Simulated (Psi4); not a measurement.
# AlClOF (SMILES [O][Al]([F])[Cl]): UHF/6-31G(d) (spherical functions, sweep point 5)

Aim: the vertical ionisation energy of AlClOF at UHF/6-31G* (spherical functions, sweep point 5), from 2 runs. 

Program for the calculation: Psi4 1.11.

4 further runs of the same task are left out: 4 set aside as unsound or not needed.

## Step 1: The structure to begin with

AlClOF has 4 atoms, charge 0, and is taken as a doublet. As SMILES, `[O][Al]([F])[Cl]`. The shape is that of a PBE0-D4/def2-TZVP optimisation.

Bond lengths: O1–Al2 1.724 Å, Al2–F3 1.632 Å, Al2–Cl4 2.063 Å. Angles: O1–Al2–F3 118.6°, O1–Al2–Cl4 118.4°, F3–Al2–Cl4 122.9°.

## Step 2: A single-point energy at UHF/6-31G(d) (spherical functions, sweep point 5)

Input file job.inp:

```
memory 1600 mb

molecule {
  0 2
  O      0.993300     0.591700     1.294800
  Al     0.061900    -0.095200     0.016700
  F      0.278100    -1.671200    -0.348900
  Cl    -1.277700     1.114400    -0.982900
  symmetry c1
}

set globals {
  reference     uhf
  puream        true
  scf_type      pk
  d_convergence 1e-06
  e_convergence 1e-06
  maxiter       150
}

energy_value, wavefunction = energy('scf/6-31G*', return_wfn=True)
print_variables()
```

Started as:

```
$ psi4 -n 1 job.inp job.out
```

job.out:

```text
[...]
  Running in c1 symmetry.
[...]
  Nuclear repulsion =  186.705653566765818
[...]
  Multiplicity = 2
[...]
  Nalpha       = 24
  Nbeta        = 23
[...]
    Number of basis functions: 64
[...]
   @UHF iter   1:  -875.38150530417249   -9.66787e-01   1.16627e-02 DIIS/ADIIS
[...]
   @UHF iter  14:  -875.83271858309047   -7.39701e-08   8.68895e-07 DIIS
[...]
   @S^2 Observed:                7.560830865E-01
[...]
    Orbital Energies [Eh]
    ---------------------
    Alpha Occupied:
       1A   -104.829758     2A    -58.552706     3A    -26.285242
       4A    -20.635505     5A    -10.570994     6A     -8.038856
       7A     -8.036846     8A     -8.036811     9A     -4.974675
      10A     -3.291155    11A     -3.289930    12A     -3.288815
      13A     -1.567246    14A     -1.352598    15A     -1.108564
      16A     -0.704403    17A     -0.664502    18A     -0.650221
      19A     -0.644655    20A     -0.611295    21A     -0.563986
      22A     -0.553045    23A     -0.495593    24A     -0.492176
    Alpha Virtual:
      25A      0.064591    26A      0.083542    27A      0.162179
[...]
  @UHF Final Energy:  -875.83271858309047
   => Energetics <=
    Nuclear Repulsion Energy =            186.7056535667658181
    One-Electron Energy =               -1587.5483440630362111
    Two-Electron Energy =                 525.0099719131798111
    Total Energy =                       -875.8327185830904682
  UHF NO Occupations:
  HONO-2 :   22  A 1.9991091
  HONO-1 :   23  A 1.9984215
[...]
 Multipole Moments:
 ------------------------------------------------------------------------------------
     Multipole            Electronic (a.u.)      Nuclear  (a.u.)        Total (a.u.)
 ------------------------------------------------------------------------------------
 L = 1.  Multiply by 2.5417464519 to convert [e a0] to [Debye]
 Dipole X            :         -0.3052481            0.2281060           -0.0771421
 Dipole Y            :         -1.0999789            1.0524720           -0.0475069
 Dipole Z            :         -0.7527570            0.6504613           -0.1022957
 Magnitude           :                                                    0.1366463
[...]
```

It took 6 s on 1 thread of Intel Xeon at 2.50GHz (Skylake/Cascade Lake), shared host; peak memory 0.22 GiB.

## Step 3: The singlet cation, same level

Input file input.in:

```
memory 1.6 GB

molecule m {
  1 1
  O      0.993300     0.591700     1.294800
  Al     0.061900    -0.095200     0.016700
  F      0.278100    -1.671200    -0.348900
  Cl    -1.277700     1.114400    -0.982900
  symmetry c1
}

set globals {
  puream true
  scf_type pk
  d_convergence 1e-06
  e_convergence 1e-06
}

E = energy("hf/6-31G*")
```

Started as:

```
$ psi4 input.in input.out -n 1
```

input.out:

```text
[...]
  Running in c1 symmetry.
[...]
  Nuclear repulsion =  186.705653566765818
[...]
  Multiplicity = 1
[...]
  Nalpha       = 23
  Nbeta        = 23
[...]
    Number of basis functions: 64
[...]
   @RHF iter   1:  -874.73993071716814   -3.25213e-01   1.26077e-02 ADIIS/DIIS
[...]
   @RHF iter  14:  -875.30208119017800   -2.18394e-08   6.39097e-07 DIIS
[...]
    Orbital Energies [Eh]
    ---------------------
    Doubly Occupied:
       1A   -105.054403     2A    -58.824588     3A    -26.493808
       4A    -21.141276     5A    -10.792869     6A     -8.260505
       7A     -8.258256     8A     -8.257963     9A     -5.245239
      10A     -3.561950    11A     -3.560414    12A     -3.558682
      13A     -1.769485    14A     -1.712842    15A     -1.316814
      16A     -1.050648    17A     -1.005091    18A     -0.895450
      19A     -0.848691    20A     -0.848614    21A     -0.769378
      22A     -0.700012    23A     -0.692596
[...]
  @RHF Final Energy:  -875.30208119017800
   => Energetics <=
    Nuclear Repulsion Energy =            186.7056535667658181
    One-Electron Energy =               -1574.7762518122949587
    Two-Electron Energy =                 512.7685170553512535
    Total Energy =                       -875.3020811901780007
[...]
 Multipole Moments:
 ------------------------------------------------------------------------------------
     Multipole            Electronic (a.u.)      Nuclear  (a.u.)        Total (a.u.)
 ------------------------------------------------------------------------------------
 L = 1.  Multiply by 2.5417464519 to convert [e a0] to [Debye]
 Dipole X            :          0.9552432            0.2281060            1.1833492
 Dipole Y            :         -0.3942148            1.0524720            0.6582573
 Dipole Z            :          0.8915047            0.6504613            1.5419660
 Magnitude           :                                                    2.0521396
[...]
```

Run time: 6 s. Hardware: 1 thread of Intel Xeon at 2.50GHz (Skylake/Cascade Lake), shared host; peak memory 0.22 GiB.

## Step 4: Summary of results

Level: UHF/6-31G* (spherical functions, sweep point 5).

| quantity | value |
| --- | --- |
| doublet AlClOF: total energy | -875.83272 Eh |
| doublet AlClOF: dipole moment | 0.35 D |
| doublet AlClOF: HOMO energy (highest over α and β) | -13.38 eV |
| doublet AlClOF: LUMO energy (lowest over α and β) | 1.39 eV |
| doublet AlClOF: ⟨S²⟩ | 0.756 |
| singlet cation: total energy | -875.30208 Eh |
| singlet cation: HOMO energy | -18.85 eV |
| singlet cation: LUMO energy | -11.74 eV |
| singlet cation: HOMO–LUMO gap | 7.10 eV |
| vertical ionisation energy (to the singlet cation) | 14.439 eV |

What this shows: The vertical ionisation energy comes to 14.44 eV (333 kcal/mol). Only the singlet of the ionised species was computed; a triplet could lie lower.
